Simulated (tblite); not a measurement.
**IPEA1-xTB run of CH5SSb (SMILES C[S][SbH2])**

Aim: the electronic atomisation energy of CH5SSb at IPEA1-xTB, from 5 runs. The job is set up through a Python script.

The calculation is run with tblite 0.8.0.

14 further runs of the same task are left out: 14 set aside as unsound or not needed.

## 1. Starting point

The species is CH5SSb (8 atoms), meant as a singlet with charge 0. SMILES: `C[S][SbH2]`. Geometry: a GFN2-xTB relaxation, a rough one for these elements and not checked as a minimum. This is one conformer, not always the lowest.

Bond lengths: C1–S2 1.819 Å, S2–Sb3 2.416 Å, C1–H4 1.086 Å, C1–H5 1.086 Å, C1–H6 1.084 Å, Sb3–H7 1.711 Å, Sb3–H8 1.689 Å. Angles: C1–S2–Sb3 100.0°, S2–C1–H4 110.4°, S2–C1–H5 109.8°, S2–C1–H6 106.5°, S2–Sb3–H7 93.4°, S2–Sb3–H8 88.5°, H4–C1–H5 110.6°, H4–C1–H6 109.8°, H5–C1–H6 109.7°, H7–Sb3–H8 88.5°.

## 2. Energy and forces at IPEA1-xTB

The input, molecule.xyz:

```xyz
8

C     -0.763670     1.128290    -0.483580
S     -0.544960     0.053650     0.967270
Sb     0.730190    -1.740370    -0.029960
H     -1.211480     0.573220    -1.302580
H      0.194590     1.541950    -0.781830
H     -1.428300     1.928060    -0.176320
H      2.234390    -1.003650     0.319820
H      0.789240    -2.481150     1.487180
```

The input, script.py:

```python
# IPEA1-xTB energy and gradient
import json
import numpy as np
from tblite.interface import Calculator
from tblite.interface import symbols_to_numbers

symbols = list(map(str, np.loadtxt("molecule.xyz", skiprows=2, usecols=0, dtype=str, ndmin=1)))
numbers = np.array(symbols_to_numbers(symbols))
positions = np.loadtxt("molecule.xyz", skiprows=2, usecols=(1, 2, 3), ndmin=2) / 0.5291772

tb = Calculator("IPEA1-xTB", numbers, positions, charge=0, uhf=0)
tb.set("verbosity", 0)
tb.set("accuracy", 0.1)
tb.add("spin-polarization", 1.0)
sp = tb.singlepoint()

print(f"Total energy: {sp.get('energy') * 27.211386:.8f} eV")
eps = np.atleast_2d(sp.get("orbital-energies")) * 27.211386
occ = np.atleast_2d(sp.get("orbital-occupations"))
filled = occ.sum(axis=0) if eps.shape[0] == 1 else occ[0]
homo = np.nonzero(filled > 0.5)[0].max()
print("  MO   occupation   energy/eV")
for i in range(max(0, homo - 4), min(eps.shape[1], homo + 5)):
    print(f"{i + 1:4d} {filled[i]:10.4f} {eps[0, i]:12.4f}")
mu = sp.get("dipole") * 2.541746
print(f"|mu|: {np.linalg.norm(mu):.4f} D, components " + " ".join(f"{c:.4f}" for c in mu))
q = sp.get("charges")
g = sp.get("gradient")
print("atom     charge      dE/dx        dE/dy        dE/dz   (Eh/bohr)")
for i, s in enumerate(symbols):
    print(f"{s:<2}{i + 1:<3} {q[i]:9.4f} {g[i, 0]:12.7f} {g[i, 1]:12.7f} {g[i, 2]:12.7f}")
print(f"gradient norm {np.linalg.norm(g):.6f} Eh/bohr")
out = {k: np.asarray(sp.get(k)).tolist() for k in ("energy", "gradient", "charges", "dipole", "orbital-energies", "orbital-occupations")}
out.update(symbols=symbols, positions=(positions * 0.529177210903).tolist())
json.dump(out, open("results.json", "w"))
```

On the command line:

```bash
$ python script.py
```

The log of the run:

```text
Total energy: -312.93815669 eV
  MO   occupation   energy/eV
   6     1.0000     -13.6105
   7     1.0000     -12.9437
   8     1.0000     -12.4637
   9     1.0000     -11.6293
  10     1.0000     -10.7575
  11     0.0000      -6.4833
  12     0.0000      -5.7093
  13     0.0000      -5.0268
  14     0.0000      -4.6863
|mu|: 2.6955 D, components 0.3893 -0.3380 -2.6457
atom     charge      dE/dx        dE/dy        dE/dz   (Eh/bohr)
C 1     -0.0401   -0.0006446    0.0028301   -0.0039339
S 2     -0.2042   -0.0002450   -0.0022280    0.0101474
Sb3      0.2229   -0.0146236   -0.0070842   -0.0216805
H 4      0.0317   -0.0013746    0.0008873   -0.0017315
H 5      0.0333    0.0003436    0.0017255   -0.0003933
H 6      0.0363    0.0003855    0.0002520   -0.0014453
H 7     -0.0473    0.0155198    0.0085788    0.0049314
H 8     -0.0326    0.0006388   -0.0049615    0.0141057
gradient norm 0.037947 Eh/bohr
```

It took 0.16 s on 1 thread of Intel Xeon at 2.70GHz, shared host.

## 3. The C atom: the energy at IPEA1-xTB

The input, xtb_job.py:

```python
import json
import numpy as np
from tblite.interface import Calculator
from tblite.interface import symbols_to_numbers

geometry = """
C      0.000000     0.000000     0.000000
"""
lines = [l.split() for l in geometry.strip().splitlines()]
symbols = [l[0] for l in lines]
numbers = np.array(symbols_to_numbers(symbols))
positions = np.array([l[1:4] for l in lines], float) / 0.529177210903

xtb = Calculator("IPEA1-xTB", numbers, positions, charge=0, uhf=2)
xtb.set("verbosity", 0)
xtb.set("accuracy", 0.1)
xtb.add("spin-polarization", 1.0)
result = xtb.singlepoint()

print(f"Energy: {result.get('energy'):.8f} Eh")
eps = np.atleast_2d(result.get("orbital-energies")) * 27.211386
occ = np.atleast_2d(result.get("orbital-occupations"))
filled = occ.sum(axis=0) if eps.shape[0] == 1 else occ[0]
homo = np.nonzero(filled > 0.5)[0].max()
print("  MO   occupation   energy/eV")
for i in range(max(0, homo - 4), min(eps.shape[1], homo + 5)):
    print(f"{i + 1:4d} {filled[i]:10.4f} {eps[0, i]:12.4f}")
mu = result.get("dipole") * 2.541746
print(f"|mu|: {np.linalg.norm(mu):.4f} D, components " + " ".join(f"{c:.4f}" for c in mu))
q = result.get("charges")
print("Charges:", " ".join(f"{s}{i + 1}={c:+.4f}" for i, (s, c) in enumerate(zip(symbols, q))))
out = {k: np.asarray(result.get(k)).tolist() for k in ("energy", "gradient", "charges", "dipole", "orbital-energies", "orbital-occupations")}
out.update(symbols=symbols, positions=(positions * 0.529177210903).tolist())
json.dump(out, open("results.json", "w"))
```

Run the same way, it converges to -1.93940 Eh (log not shown).

## 4. The H atom: the energy at IPEA1-xTB

The input, script.py:

```python
import json
import numpy as np
from tblite.interface import Calculator
from tblite.interface import symbols_to_numbers

geometry = """
H      0.000000     0.000000     0.000000
"""
lines = [l.split() for l in geometry.strip().splitlines()]
symbols = [l[0] for l in lines]
numbers = np.array(symbols_to_numbers(symbols))
positions = np.array([l[1:4] for l in lines], float) / 0.52917721

xtb = Calculator("IPEA1-xTB", numbers, positions, charge=0, uhf=1)
xtb.set("accuracy", 0.1)
xtb.add("spin-polarization", 1.0)
result = xtb.singlepoint()

print(f"total energy: {result.get('energy'):.8f} Eh")
eps = np.atleast_2d(result.get("orbital-energies")) * 27.211386
occ = np.atleast_2d(result.get("orbital-occupations"))
filled = occ.sum(axis=0) if eps.shape[0] == 1 else occ[0]
homo = np.nonzero(filled > 0.5)[0].max()
print("  MO   occupation   energy/eV")
for i in range(max(0, homo - 4), min(eps.shape[1], homo + 5)):
    print(f"{i + 1:4d} {filled[i]:10.4f} {eps[0, i]:12.4f}")
mu = result.get("dipole") * 2.541746
print(f"dipole: {np.linalg.norm(mu):.4f} D, components " + " ".join(f"{c:.4f}" for c in mu))
q = result.get("charges")
print("Charges:", " ".join(f"{s}{i + 1}={c:+.4f}" for i, (s, c) in enumerate(zip(symbols, q))))
out = {k: np.asarray(result.get(k)).tolist() for k in ("energy", "gradient", "charges", "dipole", "orbital-energies", "orbital-occupations")}
out.update(symbols=symbols, positions=(positions * 0.529177210903).tolist())
json.dump(out, open("results.json", "w"))
```

Run the same way, it converges to -0.42249 Eh (log not shown).

## 5. The S atom: the energy at IPEA1-xTB

The input, run.py:

```python
# IPEA1-xTB single point
import json
import numpy as np
from tblite.interface import Calculator

symbols = ["S"]
numbers = np.array([16])
positions = np.array([
    [0.000000, 0.000000, 0.000000],
]) / 0.5291772  # angstrom to bohr

tb = Calculator("IPEA1-xTB", numbers, positions, charge=0, uhf=2)
tb.set("verbosity", 0)
tb.set("accuracy", 0.1)
tb.add("spin-polarization", 1.0)
result = tb.singlepoint()

print(f"E(total): {result.get('energy') * 27.211386:.8f} eV")
eps = np.atleast_2d(result.get("orbital-energies")) * 27.211386
occ = np.atleast_2d(result.get("orbital-occupations"))
filled = occ.sum(axis=0) if eps.shape[0] == 1 else occ[0]
homo = np.nonzero(filled > 0.5)[0].max()
print(f"HOMO {eps[0, homo]:.4f} eV")
if homo + 1 < eps.shape[1]:
    print(f"LUMO {eps[0, homo + 1]:.4f} eV, gap {eps[0, homo + 1] - eps[0, homo]:.4f} eV")
mu = result.get("dipole") * 2.541746
print(f"|mu|: {np.linalg.norm(mu):.4f} D, components " + " ".join(f"{c:.4f}" for c in mu))
q = result.get("charges")
print("Charges:", " ".join(f"{s}{i + 1}={c:+.4f}" for i, (s, c) in enumerate(zip(symbols, q))))
out = {k: np.asarray(result.get(k)).tolist() for k in ("energy", "gradient", "charges", "dipole", "orbital-energies", "orbital-occupations")}
out.update(symbols=symbols, positions=(positions * 0.529177210903).tolist())
json.dump(out, open("results.json", "w"))
```

On the command line:

```bash
$ python run.py
```

The log of the run:

```text
E(total): -98.41712382 eV
HOMO -12.9802 eV
LUMO -2.4587 eV, gap 10.5215 eV
|mu|: 0.0000 D, components 0.0000 0.0000 0.0000
Charges: S1=-0.0000
```

Run time: 0.14 s. Hardware: 1 thread of Intel Xeon at 2.70GHz, shared host.

## 6. The Sb atom: the energy at IPEA1-xTB

The input, molecule.xyz:

```xyz
1

Sb     0.000000     0.000000     0.000000
```

The input, run.py:

```python
import json
import numpy as np
from tblite.interface import Calculator
from tblite.interface import symbols_to_numbers

symbols = list(map(str, np.loadtxt("molecule.xyz", skiprows=2, usecols=0, dtype=str, ndmin=1)))
numbers = np.array(symbols_to_numbers(symbols))
positions = np.loadtxt("molecule.xyz", skiprows=2, usecols=(1, 2, 3), ndmin=2) / 0.52917721

tb = Calculator("IPEA1-xTB", numbers, positions, charge=0, uhf=3)
tb.set("accuracy", 0.1)
tb.add("spin-polarization", 1.0)
wfn = tb.singlepoint()

print(f"Energy: {wfn.get('energy') * 627.5095:.8f} kcal/mol")
eps = np.atleast_2d(wfn.get("orbital-energies")) * 27.211386
occ = np.atleast_2d(wfn.get("orbital-occupations"))
filled = occ.sum(axis=0) if eps.shape[0] == 1 else occ[0]
homo = np.nonzero(filled > 0.5)[0].max()
print("  MO   occupation   energy/eV")
for i in range(max(0, homo - 4), min(eps.shape[1], homo + 5)):
    print(f"{i + 1:4d} {filled[i]:10.4f} {eps[0, i]:12.4f}")
mu = wfn.get("dipole") * 2.541746
print(f"Dipole moment: {np.linalg.norm(mu):.4f} D, components " + " ".join(f"{c:.4f}" for c in mu))
q = wfn.get("charges")
print("Charges:", " ".join(f"{s}{i + 1}={c:+.4f}" for i, (s, c) in enumerate(zip(symbols, q))))
out = {k: np.asarray(wfn.get(k)).tolist() for k in ("energy", "gradient", "charges", "dipole", "orbital-energies", "orbital-occupations")}
out.update(symbols=symbols, positions=(positions * 0.529177210903).tolist())
json.dump(out, open("results.json", "w"))
```

Run the same way, it converges to -2.36866 Eh (log not shown).

## 7. Results

At IPEA1-xTB:

| quantity | value |
| --- | --- |
| molecule: total energy | -11.50027 Eh |
| molecule: dipole moment | 2.70 D |
| molecule: HOMO energy | -10.76 eV |
| molecule: LUMO energy | -6.48 eV |
| molecule: HOMO–LUMO gap | 4.27 eV |
| molecule: largest force on an atom | 1.393 eV/Å |
| C atom: total energy | -1.93940 Eh |
| C atom: dipole moment | 0.00 D |
| C atom: HOMO energy (as the program lists it) | -11.01 eV |
| C atom: LUMO energy (as the program lists it) | -4.73 eV |
| C atom: largest force on an atom | 0.000 eV/Å |
| H atom: total energy | -0.42249 Eh |
| H atom: dipole moment | 0.00 D |
| H atom: HOMO energy (as the program lists it) | -12.47 eV |
| H atom: largest force on an atom | 0.000 eV/Å |
| S atom: total energy | -3.61676 Eh |
| S atom: dipole moment | 0.00 D |
| S atom: HOMO energy (as the program lists it) | -12.98 eV |
| S atom: LUMO energy (as the program lists it) | -2.46 eV |
| S atom: largest force on an atom | 0.000 eV/Å |
| Sb atom: total energy | -2.36866 Eh |
| Sb atom: dipole moment | 0.00 D |
| Sb atom: HOMO energy (as the program lists it) | -8.65 eV |
| Sb atom: LUMO energy (as the program lists it) | -2.74 eV |
| Sb atom: largest force on an atom | 0.000 eV/Å |
| electronic atomisation energy | 39.810 eV |

Taking the molecule apart into free atoms costs 39.81 eV (3841 kJ/mol), before zero-point energy and without spin-orbit coupling. The largest force (molecule) is 1.39 eV/Å: the shape isn't a stationary point for this species at this level. Tight-binding and semi-empirical models aren't fitted to free atoms, so this value can be far from the true one. Mulliken charges (molecule) run from -0.20 on S2 to +0.22 on Sb3.
